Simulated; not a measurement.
# GaI3: structure types compared, part 3 of 3

Aim: relax 2 candidate structures of GaI3 by the same steps and rank them by energy.

DFT PBE, scalar-relativistic, plane waves, PAW.

### 10 Relaxation repeated from the new cell (candidate B)

The input, input.yaml:

```yaml
crystal:
  lattice:
    - [0.0, 4.1231662069, 4.1231662069]
    - [4.1231662069, 0.0, 4.1231662069]
    - [4.1231662069, 4.1231662069, 0.0]
  atoms:
    - { symbol: Ga, position: [0.0, 0.0, 0.0] }
    - { symbol: I, position: [0.5, 0.5, 0.5] }
    - { symbol: I, position: [0.25, 0.25, 0.25] }
    - { symbol: I, position: [0.75, 0.75, 0.75] }
basis:
  ecutwfc: 420
kpoints:
  mp_grid: { grid: [10, 10, 10] }
hamiltonian:
  xc: pbe
scf:
  occupations: { method: gaussian, width: 0.1 }
output:
  forces: true
  stress: true
  eigenvalues: true
relax:
  adjacent_minimum: "off"
  f_tol: 0.01
  max_steps: 80
  cell: { stress_tol: 0.05 }
```

Launch:

```
dft run input.yaml --threads 1 --pin off --max-ram 2560MiB --backend cpu --events-out ev --progress --plain --runs-dir out
```

The program printed, shortened:

```text
Warning: RAYON_NUM_THREADS=1 ignored (pool sized by the plan → 1); use --threads N
[...]
Pseudopotentials: kind: paw
Pseudopotential: Ga, paw, valence charge 13, recommended cutoff 420 eV (normal), Ga.paw
Pseudopotential: I, paw, valence charge 17, recommended cutoff 420 eV (normal), I.paw
Functional definition: PBE
[...]
Crystal: 4 atoms, lattice volume = 140.192 Å³
[...]
  F+E_penalty+E_count = -26320.99687023 eV   max|allowed force component| = 3.036e-18 eV/Å   (the final SCF, on the basis selected at the relaxed cell)
  cell:  # Å, volume = 140.1918 Å³
    - [0.0, 4.1231662069, 4.1231662069]
    - [4.1231662069, 0.0, 4.1231662069]
    - [4.1231662069, 4.1231662069, 0.0]
  atoms:
    - { symbol: Ga, position: [0.0, 0.0, 0.0] }
    - { symbol: I, position: [0.5, 0.5, 0.5] }
    - { symbol: I, position: [0.25, 0.25, 0.25] }
    - { symbol: I, position: [0.7500000000000001, 0.7500000000000001, 0.7500000000000001] }
```

Wall time 33 s (1 thread of Arm Neoverse V2, shared host); peak memory 0.5 GiB.

The steps of the relaxation:

```
step  energy from step 1 (eV/cell)  largest force component (eV/Å)  pressure (GPa)  volume (Å³)
   1                        0.0000                          0.0000           -0.01       140.19
   2                        0.0000                          0.0000           -0.01       140.19
```

Step 1 is the start. Step 2 repeats the geometry before it on a plane-wave basis chosen anew for that cell, so its energy need not be comparable with the rows above.

Lengths and angles in the start's conventional setting:

|  | before | after | change |
| --- | --- | --- | --- |
| a (Å) | 8.246 | 8.246 | 0.0 % |
| b (Å) | 8.246 | 8.246 | 0.0 % |
| c (Å) | 8.246 | 8.246 | 0.0 % |
| volume (Å³/atom) | 35.05 | 35.05 | 0.0 % |
| shortest distance (Å) | 3.571 | 3.571 | 0.0 % |
| space group (0.01 Å) | Fm-3m | Fm-3m | same |

Forces and stress were held to the start's 48 operations: a distortion of lower symmetry was not tested.

### 11 Changed: preconditioner none

input.yaml: that of step 10 with these lines changed.

```diff
@@ -18,6 +18,7 @@
   occupations: { method: gaussian, width: 0.1 }
+  mixing: { preconditioner: none }
 output:
   forces: true
+  eigenvalues: true
   stress: true
-  eigenvalues: true
 relax:
```

Launch:

```
dft run input.yaml --threads 1 --pin off --max-ram 2560MiB --backend cpu --events-out ev --progress --plain --runs-dir out
```

The program printed, shortened:

```text
Warning: RAYON_NUM_THREADS=1 ignored (pool sized by the plan → 1); use --threads N
[...]
[... 4 set-up lines as earlier in the session ...]
[...]
Crystal: 4 atoms, lattice volume = 140.192 Å³
[...]
  F+E_penalty+E_count = -26320.99687023 eV   max|allowed force component| = 1.735e-18 eV/Å   (the final SCF, on the basis selected at the relaxed cell)
  cell:  # Å, volume = 140.1918 Å³
    - [0.0, 4.1231662069, 4.1231662069]
    - [4.1231662069, 0.0, 4.1231662069]
    - [4.1231662069, 4.1231662069, 0.0]
  atoms:
    - { symbol: Ga, position: [0.0, 0.0, 0.0] }
    - { symbol: I, position: [0.5, 0.5, 0.5] }
    - { symbol: I, position: [0.25, 0.25, 0.25] }
    - { symbol: I, position: [0.7500000000000001, 0.7500000000000001, 0.7500000000000001] }
```

Run time: 32 s. Hardware: 1 thread of Arm Neoverse V2, shared host; peak memory 0.5 GiB.

| run | ending | energy change | pressure (GPa) | gap (eV) | force (eV/Å) | cycles | time |
| --- | --- | --- | --- | --- | --- | --- | --- |
| step 10 | converged | 0 | 0.0 | 0.00 | 0.00 | - | 33 s |
| variant | converged | 0.0 meV/atom | 0.0 | 0.00 | 0.00 | - | 32 s |

Same state: the changed mixing leaves the energy within 0.5 meV/atom.

### 12 Ranking

The summary covers parts 1 to 3.

Formation energies count from the elements, computed with the same settings in runs not shown here.

| candidate | start | space group at the end | atoms | volume (Å³/atom) | energy above the lowest (meV/atom) | gap on the mesh (eV) | formation energy (eV/atom) |
| --- | --- | --- | --- | --- | --- | --- | --- |
| A | ReO3 type (Pm-3m, No. 221) | Pm-3m | 4 | 46.40 | 0.0 | 0.00 | -0.144 |
| B | BiF3 (D0_3) type (Fm-3m, No. 225) | Fm-3m | 4 | 35.05 | 336.4 | 0.00 | +0.192 |

What this shows: A (Pm-3m) is lowest, 336 meV/atom under B. Other structures, not tried here, may lie lower. With -0.14 eV/atom the lowest lies under the elements, which doesn't yet make it stable against other compounds of them. The runs treat I without spin-orbit coupling. The final runs have no spin polarisation, so no magnetic state was tried and one may lie lower.
